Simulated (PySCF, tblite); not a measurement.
**C3H5Br2ClSi: geometry, infrared bands and NMR shifts**

Wanted: the infrared bands and NMR shifts of C3H5Br2ClSi (`C=C[Si@](Cl)(Br)CBr`), by calculation.

Computed with tblite 0.8.0 and PySCF 2.14.0, with density-fitted response routines of our own, on a single molecule in the gas phase. Atoms are numbered from 0 throughout.

## (1) The molecule as given

12 atoms, charge 0, multiplicity 1; geometry from: force field or distance geometry start.

Bonds of the start (Å): C0–C1 1.34, C1–Si2 1.83, Si2–Cl3 2.06, Si2–Br4 2.25, Si2–C5 1.88, C5–Br6 1.94, C0–H7 1.08, C0–H8 1.09, C1–H9 1.07, C5–H10 1.12, C5–H11 1.11.

## (2) Optimising the geometry with GFN2-xTB

Job settings and geometry (Å):

```
{"job": {"kind": "relax", "xc": "GFN2-xTB", "basis": "xTB"}, "charge": 0, "multiplicity": 1}
C      2.110300     0.845800     0.267900
C      0.886900     0.588600    -0.214800
Si    -0.160900    -0.792700     0.358900
Cl     0.103500    -1.314500     2.337500
Br     0.276300    -2.566700    -0.959600
C     -1.950000    -0.284900     0.075000
Br    -2.147000     1.642500    -0.038700
H      2.599200     0.282200     1.046200
H      2.651400     1.695100    -0.141900
H      0.508200     1.236500    -0.979400
H     -2.274900    -0.707900    -0.914900
H     -2.601800    -0.624800     0.902400
```

Command:

```bash
OMP_NUM_THREADS=1 python probes_run.py task.json out
```

The driver reads the jobs from task.json and runs them one after another.

The log of the run:

```text
step      E/eV     max force
  0    -638.04743    1.872
  1    -638.12029    1.428
  2    -638.14571    0.541
  3    -638.15611    0.364
  4    -638.17490    0.261
  5    -638.17998    0.277
  6    -638.18750    0.174
  7    -638.19051    0.150
  8    -638.19422    0.170
  9    -638.19696    0.184
 10    -638.19948    0.144
 11    -638.20147    0.148
 12    -638.20346    0.134
 13    -638.20546    0.114
 14    -638.20719    0.097
 15    -638.20857    0.107
 16    -638.20987    0.103
 17    -638.21116    0.088
 18    -638.21219    0.077
 19    -638.21289    0.080
 20    -638.21349    0.093
 21    -638.21423    0.100
 22    -638.21512    0.103
 23    -638.21600    0.104
 24    -638.21674    0.071
 25    -638.21731    0.063
 26    -638.21775    0.056
 27    -638.21813    0.074
 28    -638.21849    0.068
 29    -638.21885    0.048
 30    -638.21921    0.055
 31    -638.21954    0.045
 32    -638.21987    0.057
 33    -638.22025    0.059
 34    -638.22068    0.050
 35    -638.22103    0.046
 36    -638.22125    0.035
 37    -638.22143    0.045
 38    -638.22164    0.059
 39    -638.22192    0.056
 40    -638.22222    0.051
 41    -638.22249    0.045
 42    -638.22277    0.052
 43    -638.22312    0.072
 44    -638.22352    0.071
 45    -638.22384    0.049
 46    -638.22409    0.048
 47    -638.22440    0.059
 48    -638.22493    0.086
 49    -638.22583    0.118
 50    -638.22698    0.115
 51    -638.22807    0.089
 52    -638.22897    0.100
 53    -638.22976    0.075
 54    -638.22969    0.177
 55    -638.23145    0.090
 56    -638.23246    0.067
 57    -638.23403    0.090
 58    -638.23461    0.061
 59    -638.23495    0.049
 60    -638.23564    0.057
 61    -638.23597    0.054
 62    -638.23649    0.048
 63    -638.23678    0.043
 64    -638.23712    0.041
 65    -638.23747    0.041
 66    -638.23790    0.058
 67    -638.23825    0.055
 68    -638.23853    0.037
 69    -638.23869    0.032
 70    -638.23881    0.028
 71    -638.23892    0.022
 72    -638.23903    0.028
 73    -638.23913    0.026
 74    -638.23920    0.022
 75    -638.23927    0.032
 76    -638.23934    0.023
 77    -638.23942    0.021
 78    -638.23947    0.015
 79    -638.23949    0.010
 80    -638.23951    0.009
```

Along the way: (not every step is listed)

| step | energy from step 0 (eV) | largest force (eV/Å) |
| --- | --- | --- |
| 0 | 0.0000 | 1.8721 |
| 1 | -0.0729 | 1.4276 |
| 2 | -0.0983 | 0.5412 |
| 3 | -0.1087 | 0.3640 |
| 4 | -0.1275 | 0.2614 |
| 5 | -0.1326 | 0.2775 |
| 6 | -0.1401 | 0.1735 |
| 7 | -0.1431 | 0.1499 |
| 8 | -0.1468 | 0.1700 |
| 14 | -0.1598 | 0.0971 |
| 20 | -0.1661 | 0.0929 |
| 26 | -0.1703 | 0.0556 |
| 32 | -0.1724 | 0.0575 |
| 38 | -0.1742 | 0.0591 |
| 44 | -0.1761 | 0.0715 |
| 50 | -0.1796 | 0.1153 |
| 56 | -0.1850 | 0.0667 |
| 62 | -0.1891 | 0.0479 |
| 68 | -0.1911 | 0.0368 |
| 74 | -0.1918 | 0.0220 |
| 75 | -0.1918 | 0.0323 |
| 76 | -0.1919 | 0.0233 |
| 77 | -0.1920 | 0.0210 |
| 78 | -0.1920 | 0.0151 |
| 79 | -0.1921 | 0.0104 |
| 80 | -0.1921 | 0.0094 |

Distances of close pairs at the start and the end, largest changes first:

```
   bond  before (Å)  after (Å)  change (Å)
 C1–Si2       1.826      1.879      +0.053
Si2–Cl3       2.063      2.011      -0.052
 C5–H10       1.124      1.088      -0.037
 Si2–C5       1.881      1.910      +0.029
 C5–H11       1.107      1.088      -0.019
 C5–Br6       1.941      1.959      +0.018
Si2–Br4       2.253      2.237      -0.016
  C0–C1       1.340      1.325      -0.015
```

The next job starts from the end point, and lists it.

## (3) Vibrational analysis with GFN2-xTB

Job settings and geometry (Å):

```
{"job": {"kind": "ir", "xc": "GFN2-xTB", "basis": "xTB"}, "charge": 0, "multiplicity": 1}
C      2.137468     0.913641     0.237792
C      1.009306     0.524463    -0.337629
Si    -0.155000    -0.763185     0.381574
Cl     0.119864    -1.082949     2.348277
Br     0.113761    -2.677615    -0.744603
C     -1.970785    -0.295280     0.018341
Br    -2.374802     1.491880     0.711663
H      2.466054     0.509574     1.181582
H      2.782128     1.652955    -0.209568
H      0.731259     0.965940    -1.286935
H     -2.180268    -0.263179    -1.048399
H     -2.677787    -0.976931     0.486597
```

The log of the run:

```text
mode    cm-1     km/mol
  1      -7.7      0.33
  2      31.0      6.17
  3      62.3      4.89
  4     104.0      3.58
  5     107.7      5.81
  6     118.8     11.08
  7     166.4      6.69
  8     176.6     11.69
  9     342.2     17.99
 10     383.5      6.57
 11     485.2     21.79
 12     531.8     53.43
 13     570.3    134.23
 14     683.1     20.39
 15     728.4    152.31
 16     766.2     94.48
 17     927.5      7.76
 18    1008.7      8.83
 19    1015.8     17.64
 20    1076.8     12.64
 21    1180.0      4.95
 22    1269.7      2.09
 23    1409.9     14.23
 24    1421.3     24.12
 25    1660.6     18.30
 26    2999.2     10.43
 27    3005.1     10.87
 28    3038.2     13.76
 29    3092.8      9.85
 30    3116.0     25.58
```

The strongest bands and the atoms that carry them (share of the mass-weighted mode):

| cm⁻¹ | km/mol | atoms |
| --- | --- | --- |
| 485 | 21.8 | Cl3 29 %, Si2 24 %, C1 15 %, H8 10 % |
| 532 | 53.4 | Si2 28 %, C1 22 %, H8 17 %, H7 10 % |
| 570 | 134.2 | C5 66 %, Si2 13 % |
| 683 | 20.4 | H11 25 %, C5 19 %, H10 18 %, C1 17 % |
| 728 | 152.3 | C5 36 %, Si2 27 %, H10 19 % |
| 766 | 94.5 | Si2 38 %, C5 23 %, C1 14 % |
| 1421 | 24.1 | H10 46 %, H11 46 % |
| 3116 | 25.6 | H7 51 %, H8 38 % |

## (4) Shielding tensors: PBE0/pcSseg-1

The job, as its differences from that of step 3:

```diff
@@ -1,2 +1,2 @@
-{"job": {"kind": "ir", "xc": "GFN2-xTB", "basis": "xTB"}, "charge": 0, "multiplicity": 1}
+{"job": {"kind": "nmr", "xc": "PBE0", "basis": "pcSseg-1"}, "charge": 0, "multiplicity": 1}
 C      2.137468     0.913641     0.237792
```

Level: GIAO PBE0/pcSseg-1 NMR shielding, non-relativistic, gas phase.

The log of the run:

```text
coarse grid: 55296 points
cycle   1  E = -6013.7635812907  dE = -1.743e+00  |g| = 1.022e+00  |ddm| = 3.512e+00
cycle   2  E = -6013.7645583276  dE = -9.770e-04  |g| = 6.077e-01  |ddm| = 8.923e-01
cycle   3  E = -6013.8102073203  dE = -4.565e-02  |g| = 1.950e-01  |ddm| = 6.894e-01
cycle   4  E = -6013.8192775107  dE = -9.070e-03  |g| = 6.677e-02  |ddm| = 2.512e-01
cycle   5  E = -6013.8202316751  dE = -9.542e-04  |g| = 1.700e-02  |ddm| = 6.798e-02
cycle   6  E = -6013.8203064013  dE = -7.473e-05  |g| = 2.979e-03  |ddm| = 1.554e-02
cycle   7  E = -6013.8203080181  dE = -1.617e-06  |g| = 1.200e-03  |ddm| = 3.724e-03
final grid: 110304 points
cycle   8  E = -6013.8203097613  dE =  4.607e-07  |g| = 1.870e-03  |ddm| = 3.071e-03
cycle   9  E = -6013.8203084557  dE =  1.306e-06  |g| = 2.960e-03  |ddm| = 4.029e-03
cycle  10  E = -6013.8203106334  dE = -2.178e-06  |g| = 1.690e-04  |ddm| = 2.373e-03
cycle  11  E = -6013.8203106404  dE = -6.916e-09  |g| = 2.760e-05  |ddm| = 1.781e-04
cycle  12  E = -6013.8203106405  dE = -1.746e-10  |g| = 1.037e-05  |ddm| = 3.445e-05
converged SCF energy = -6013.8203106405

GIAO shielding tensors (ppm)
atom      isotropic    diamagn.    paramagn.     s11        s22        s33       span
  0 C       39.267     252.516    -213.249    -90.908     36.056    172.654    263.562
  1 C       44.579     261.577    -216.998    -69.628     42.254    161.110    230.739
  2 Si     327.681     876.019    -548.338    307.969    313.123    361.952     53.982
  3 Cl     917.682    1147.969    -230.287    828.003    915.803   1009.239    181.236
  4 Br    2441.710    3124.897    -683.187   2198.014   2345.108   2782.010    583.996
  5 C      154.295     252.308     -98.013    133.125    149.024    180.737     47.611
  6 Br    2427.492    3122.126    -694.634   2101.642   2143.307   3037.527    935.885
  7 H       25.218      30.298      -5.080     20.467     23.856     31.331     10.864
  8 H       24.995      28.422      -3.427     21.602     24.364     29.019      7.417
  9 H       25.267      31.749      -6.482     22.247     25.069     28.486      6.238
 10 H       28.742      29.884      -1.141     21.052     29.494     35.682     14.630
 11 H       28.624      28.244       0.379     21.976     28.882     35.014     13.038
```

Wall time 32 s (1 thread of Arm Neoverse V2, shared host); peak memory 0.94 GiB.

Shifts follow as δ = σ(reference) − σ, with reference shieldings (ppm) from runs at the same level and on the same kind of geometry: 1H TMS 31.72, 13C TMS 186.9, 29Si TMS 349.2, 35Cl HCl 950, 79Br HBr 2622. The references are single molecules in the gas phase.

```
atoms                                 environment  σ (ppm)  δ (ppm)  δ scaled to CDCl3
   C0                        terminal =CH2 carbon     39.3    147.7              142.2
   C1                                   alkene CH     44.6    142.3              137.0
   C5                 sp3 CH2 bonded to Br and Si    154.3     32.6               15.1
   H8          hydrogen on a terminal =CH2 carbon    24.99     6.72               6.44
   H7          hydrogen on a terminal =CH2 carbon    25.22     6.50               6.23
   H9                    hydrogen on an alkene CH    25.27     6.45               6.19
  H11  hydrogen on an sp3 CH2 bonded to Br and Si    28.62     3.09               3.02
  H10  hydrogen on an sp3 CH2 bonded to Br and Si    28.74     2.97               2.91
  Si2               silicon bonded to 2 C, Br, Cl    327.7     21.5                  –
  Cl3                       chlorine bonded to Si      918       32                  –
  Br6                         bromine bonded to C     2427      195                  –
  Br4                        bromine bonded to Si     2442      180                  –
```

The scaled column applies a straight-line fit of computed shieldings to shifts measured in CDCl3, with any fitted terms for Cl, Br or S neighbours (root-mean-square error 0.16 ppm for H, 1.9 ppm for C).

The run also stored atomic charges by several schemes (e):

```csv
atoms,Mulliken,IAO,Hirshfeld,ESP fit
C0,-0.13,-0.25,-0.07,-0.26
C1,-0.49,-0.44,-0.15,-0.30
Si2,1.11,1.00,0.35,0.32
Cl3,-0.27,-0.27,-0.09,-0.07
Br4,-0.35,-0.26,-0.11,-0.11
C5,-0.49,-0.59,-0.15,-0.71
Br6,-0.17,-0.05,-0.04,-0.02
```

Mayer bond orders: C0–C1 1.99, C1–Si2 0.92, Si2–Cl3 1.06, Si2–Br4 0.93, Si2–C5 0.86, C5–Br6 0.99.

## (5) What came out

| quantity | value |
| --- | --- |
| strongest single infrared mode (GFN2-xTB) | 728 cm⁻¹, 152 km/mol |
| zero-point energy (GFN2-xTB) | 45.0 kcal/mol |
| 13C shifts against TMS (PBE0/pcSseg-1) | 147.7, 142.3, 32.6 ppm |
| 1H shifts against TMS (PBE0/pcSseg-1) | 6.72, 6.50, 6.45, 3.09, 2.97 ppm |
| 29Si shifts against TMS (PBE0/pcSseg-1) | 21.5 ppm |
| 35Cl shifts against HCl (PBE0/pcSseg-1) | 32 ppm |
| 79Br shifts against HBr (PBE0/pcSseg-1) | 195, 180 ppm |

What this shows: The optimisation took 80 steps and gained 0.192 eV; among the close pairs (by a distance rule), C1–Si2 changed most, from 1.826 to 1.879 Å. The lowest mode is slightly imaginary (8i cm⁻¹), a soft motion within the noise of the Hessian, so the minimum is not strictly shown. The strongest single mode, at 728 cm⁻¹, is spread over several atoms, C5, Si2, H10 among them. GFN2-xTB is a fitted tight-binding method: band positions and strengths are rough. Its intensities can rank the bands wrongly. C5 stands next to heavy halogen, whose spin-orbit shielding this run leaves out, so the computed shift lies too far downfield, most of all for carbon beside Br or I. C0 (terminal =CH2 carbon) lies farthest downfield among carbon, at 147.7 ppm; the olefinic region. At PBE0/pcSseg-1: The largest span, 936 ppm, is at Br6, where the paramagnetic term is -695 ppm. Spin-orbit coupling is left out, which matters for shieldings and couplings at and beside the heavy atoms.
